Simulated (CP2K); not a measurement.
**C3H10Si (trimethylsilane): SVWN5/cc-pVDZ**

What is the energy change on altering one bond length of C3H10Si (trimethylsilane) at SVWN5/cc-pVDZ? 

Program for the calculation: CP2K 2026.2.

### 1 The molecule

C3H10Si has 14 atoms, charge 0, and is taken as a singlet. SMILES: `C[SiH](C)C`. Geometry: relaxed at PBE0-D4/def2-TZVP.

Bond lengths: C1–Si2 1.874 Å, Si2–C3 1.874 Å, Si2–C4 1.874 Å, C1–H5 1.093 Å, C1–H6 1.093 Å, C1–H7 1.094 Å, Si2–H8 1.494 Å, C3–H9 1.094 Å, C3–H10 1.093 Å, C3–H11 1.093 Å, C4–H12 1.093 Å, C4–H13 1.094 Å, C4–H14 1.093 Å. Some angles: C1–Si2–C3 110.3°, C1–Si2–C4 110.3°, C3–Si2–C4 110.3°, C1–Si2–H8 108.6°, C3–Si2–H8 108.6°, C4–Si2–H8 108.6°, Si2–C1–H5 111.2°, Si2–C1–H6 111.1°, Si2–C1–H7 110.9°, Si2–C3–H9 110.9°.

### 2 The energy at SVWN5/cc-pVDZ

molecule.inp

```
&GLOBAL
   PROJECT molecule
   RUN_TYPE ENERGY
   PRINT_LEVEL MEDIUM
&END

&FORCE_EVAL
   METHOD QUICKSTEP
   &DFT
      BASIS_SET_FILE_NAME ./cc_pvdz.basis
      POTENTIAL_FILE_NAME POTENTIAL
      CHARGE 0
      MULTIPLICITY 1
      &QS
         METHOD GAPW
         EPS_DEFAULT 1.0E-10
      &END
      &MGRID
         CUTOFF 280
         REL_CUTOFF 50
         NGRIDS 4
      &END
      &POISSON
         PERIODIC NONE
         POISSON_SOLVER MULTIPOLE
      &END
      &SCF
         SCF_GUESS ATOMIC
         EPS_SCF 1.0E-07
         MAX_SCF 100
         ADDED_MOS 10
         &DIAGONALIZATION
            ALGORITHM STANDARD
         &END
         &MIXING
            METHOD PULAY_MIXING
            ALPHA 0.3
            NBUFFER 4
         &END
      &END
      &XC
         &XC_FUNCTIONAL
            &LDA_X
            &END
            &LDA_C_VWN
            &END
         &END
      &END
      &PRINT
         &MOMENTS
            PERIODIC F
            REFERENCE COM
            MAX_MOMENT 1
         &END
         &MO ON
            ENERGIES T
            OCCUPATION_NUMBERS T
            NDIGITS 6
            &EACH
               QS_SCF 0
            &END
            ADD_LAST NUMERIC
         &END
         &LOWDIN ON
         &END
         &HIRSHFELD OFF
         &END
      &END
   &END
   &SUBSYS
      &CELL
         ABC [angstrom] 10.9 11.5 10.7
         PERIODIC NONE
      &END
      &COORD
         C     -0.956800     1.082600    -1.038400
         Si    -0.338800    -0.014600     0.348900
         C      1.239400     0.684100     1.077800
         C     -0.051300    -1.756700    -0.277600
         H     -1.888100     0.697200    -1.460900
         H     -1.145900     2.098700    -0.683100
         H     -0.221600     1.141300    -1.845900
         H     -1.379500    -0.059300     1.420400
         H      2.029000     0.733500     0.322800
         H      1.601800     0.063500     1.901200
         H      1.081800     1.694100     1.464300
         H     -0.968800    -2.184000    -0.689800
         H      0.706900    -1.767300    -1.065700
         H      0.291900    -2.413100     0.526000
      &END
      &TOPOLOGY
         &CENTER_COORDINATES
         &END
      &END
      &KIND C
         BASIS_SET cc-pVDZ
         POTENTIAL ALL
         LEBEDEV_GRID 194
         RADIAL_GRID 100
      &END
      &KIND Si
         BASIS_SET cc-pVDZ
         POTENTIAL ALL
         LEBEDEV_GRID 194
         RADIAL_GRID 100
      &END
      &KIND H
         BASIS_SET cc-pVDZ
         POTENTIAL ALL
         LEBEDEV_GRID 194
         RADIAL_GRID 100
      &END
   &END
&END
```

Launch:

```
OMP_NUM_THREADS=1 cp2k.psmp -i molecule.inp -o molecule.out
```

What it wrote:

```text
CP2K| version string:                                       CP2K version 2026.2
[...]
 GLOBAL| Method name                                                        CP2K
[...]
 GLOBAL| Run type                                                         ENERGY
[...]
 DFT| Spin restricted Kohn-Sham (RKS) calculation                            RKS
 DFT| Multiplicity                                                             1
[...]
 DFT| Charge                                                                   0
[...]
 FUNCTIONAL| LDA_X:
[...]
 FUNCTIONAL| LDA_C_VWN:
[...]
 QS| Method:                                                                GAPW
[...]
 QS| Density cutoff [a.u.]:                                                140.0
[...]
 QS| Relative density cutoff [a.u.]:                                        25.0
[...]
                             - Atoms:                                         14
[...]
                             - Spherical basis functions:                    110
[...]
 Number of electrons:                                                         42
[...]
     1 NoMix/Diag. 0.30E+00    0.7     0.90915808      -407.8746446302 -4.08E+02
[...]
    27 Pulay/Diag. 0.30E+00    0.9     0.00000005      -407.5091412338  1.44E-07
  *** SCF run converged in    27 steps ***
[...]
  Overlap energy of the core charge distribution:               0.00000733063900
  Self energy of the core charge distribution:               -227.10338669057509
  Core Hamiltonian energy:                                   -178.86892200528067
  Hartree energy:                                              72.85368867765214
  Exchange-correlation energy:                                -12.84695027969650
[...]
                     Mulliken Population Analysis
 #  Atom  Element  Kind  Atomic population                           Net charge
       1     C        1          6.250117                             -0.250117
       2     Si       2         13.906458                              0.093542
       3     C        1          6.250031                             -0.250031
       4     C        1          6.250017                             -0.250017
       5     H        3          0.921345                              0.078655
       6     H        3          0.921327                              0.078673
       7     H        3          0.926153                              0.073847
       8     H        3          1.036835                             -0.036835
       9     H        3          0.926162                              0.073838
      10     H        3          0.921339                              0.078661
      11     H        3          0.921350                              0.078650
      12     H        3          0.921321                              0.078679
[...]
  Dipole moment [Debye]
    X=  0.4746762E+00 Y=  0.1986746E-01 Z= -0.4881286E+00  Total=      0.6811620
 ENERGY| Total FORCE_EVAL ( QS ) energy [hartree]           -407.509141233755088
[...]
```

It took 24 s on 1 thread of Arm Neoverse V1, shared host; peak memory 0.91 GiB.

### 3 The distorted shape at the same level

molecule.xyz

```xyz
14

C     -1.049487     1.247157    -1.246466
Si    -0.338800    -0.014600     0.348900
C      1.239400     0.684100     1.077800
C     -0.051300    -1.756700    -0.277600
H     -1.980787     0.861757    -1.668966
H     -1.238587     2.263257    -0.891166
H     -0.314287     1.305857    -2.053966
H     -1.379500    -0.059300     1.420400
H      2.029000     0.733500     0.322800
H      1.601800     0.063500     1.901200
H      1.081800     1.694100     1.464300
H     -0.968800    -2.184000    -0.689800
H      0.706900    -1.767300    -1.065700
H      0.291900    -2.413100     0.526000
```

molecule.inp

```
&GLOBAL
  PROJECT_NAME molecule
  RUN_TYPE ENERGY
  PRINT_LEVEL MEDIUM
&END GLOBAL
&FORCE_EVAL
  METHOD QUICKSTEP
  &DFT
    BASIS_SET_FILE_NAME ./cc_pvdz.basis
    POTENTIAL_FILE_NAME POTENTIAL
    ! Quickstep
    &QS
      METHOD GAPW
      EPS_DEFAULT 1.0E-10
    &END QS
    ! real-space grids
    &MGRID
      CUTOFF 280
      REL_CUTOFF 50
      NGRIDS 4
    &END MGRID
    &POISSON
      PERIODIC NONE
      POISSON_SOLVER MULTIPOLE
    &END POISSON
    ! SCF settings
    &SCF
      SCF_GUESS ATOMIC
      EPS_SCF 1.0E-07
      MAX_SCF 80
      ADDED_MOS 5
      &DIAGONALIZATION
        ALGORITHM STANDARD
      &END DIAGONALIZATION
      &MIXING
        METHOD DIRECT_P_MIXING
        ALPHA 0.4
      &END MIXING
    &END SCF
    ! exchange and correlation
    &XC
      &XC_FUNCTIONAL
        &LDA_X
        &END LDA_X
        &LDA_C_VWN
        &END LDA_C_VWN
      &END XC_FUNCTIONAL
    &END XC
    ! extra output
    &PRINT
      &MOMENTS
        PERIODIC F
        REFERENCE COM
        MAX_MOMENT 1
      &END MOMENTS
      &MO ON
        ENERGIES T
        OCCUPATION_NUMBERS T
        NDIGITS 6
        &EACH
          QS_SCF 0
        &END EACH
        ADD_LAST NUMERIC
      &END MO
      &LOWDIN ON
      &END LOWDIN
      &HIRSHFELD OFF
      &END HIRSHFELD
    &END PRINT
  &END DFT
  &SUBSYS
    ! vacuum box
    &CELL
      ABC 11 11.7 11
      PERIODIC NONE
    &END CELL
    &TOPOLOGY
      COORD_FILE_NAME molecule.xyz
      COORD_FILE_FORMAT XYZ
      &CENTER_COORDINATES
      &END CENTER_COORDINATES
    &END TOPOLOGY
    &KIND C
      BASIS_SET cc-pVDZ
      POTENTIAL ALL
      LEBEDEV_GRID 194
      RADIAL_GRID 100
    &END KIND
    &KIND Si
      BASIS_SET cc-pVDZ
      POTENTIAL ALL
      LEBEDEV_GRID 194
      RADIAL_GRID 100
    &END KIND
    &KIND H
      BASIS_SET cc-pVDZ
      POTENTIAL ALL
      LEBEDEV_GRID 194
      RADIAL_GRID 100
    &END KIND
  &END SUBSYS
&END FORCE_EVAL
```

Launch:

```
OMP_NUM_THREADS=1 cp2k.psmp -i molecule.inp > molecule.out 2>&1
```

What it wrote, cut to the lines that bear on the results:

```text
CP2K| version string:                                       CP2K version 2026.2
[...]
 GLOBAL| Method name                                                        CP2K
[...]
 GLOBAL| Run type                                                         ENERGY
[...]
 DFT| Spin restricted Kohn-Sham (RKS) calculation                            RKS
 DFT| Multiplicity                                                             1
[...]
 DFT| Charge                                                                   0
[...]
 FUNCTIONAL| LDA_X:
[...]
 FUNCTIONAL| LDA_C_VWN:
[...]
 QS| Method:                                                                GAPW
[...]
 QS| Density cutoff [a.u.]:                                                140.0
[...]
 QS| Relative density cutoff [a.u.]:                                        25.0
[...]
                             - Atoms:                                         14
[...]
                             - Spherical basis functions:                    110
[...]
 Number of electrons:                                                         42
[...]
     1 P_Mix/Diag. 0.40E+00    0.8     0.90771109      -407.7282493416 -4.08E+02
[...]
    15 DIIS/Diag.  0.29E-07    0.8     0.00000003      -407.4921717436  5.68E-14
  *** SCF run converged in    15 steps ***
[...]
  Overlap energy of the core charge distribution:               0.00000732383598
  Self energy of the core charge distribution:               -227.10338669057509
  Core Hamiltonian energy:                                   -179.04196278063100
  Hartree energy:                                              73.02153630120885
  Exchange-correlation energy:                                -12.78157533610616
[...]
                     Mulliken Population Analysis
 #  Atom  Element  Kind  Atomic population                           Net charge
       1     C        1          6.334304                             -0.334304
       2     Si       2         13.844429                              0.155571
       3     C        1          6.253666                             -0.253666
       4     C        1          6.253584                             -0.253584
       5     H        3          0.923892                              0.076108
[...]
  Dipole moment [Debye]
    X=  0.7109629E+00 Y= -0.3240940E+00 Z= -0.9282883E-01  Total=      0.7868433
 ENERGY| Total FORCE_EVAL ( QS ) energy [hartree]           -407.492171743603194
[...]
```

Wall time 14 s (1 thread of Arm Neoverse V1, shared host); peak memory 0.72 GiB.

### 4 Results

At SVWN5/cc-pVDZ:

| quantity | value |
| --- | --- |
| first shape: total energy | -407.50914 Eh |
| first shape: dipole moment | 0.68 D |
| first shape: HOMO energy | -7.16 eV |
| first shape: LUMO energy | 0.80 eV |
| first shape: HOMO–LUMO gap | 7.95 eV |
| distorted shape: total energy | -407.49217 Eh |
| distorted shape: dipole moment | 0.79 D |
| distorted shape: HOMO energy | -6.67 eV |
| distorted shape: LUMO energy | 0.66 eV |
| distorted shape: HOMO–LUMO gap | 7.33 eV |
| energy change with the C1–Si2 bond stretched from 1.874 to 2.155 Å | 0.462 eV |

In words: With the C1–Si2 bond stretched from 1.874 to 2.155 Å the energy rises by 0.46 eV (44.6 kJ/mol). The first shape isn't relaxed at this level, so the change isn't measured from a minimum.
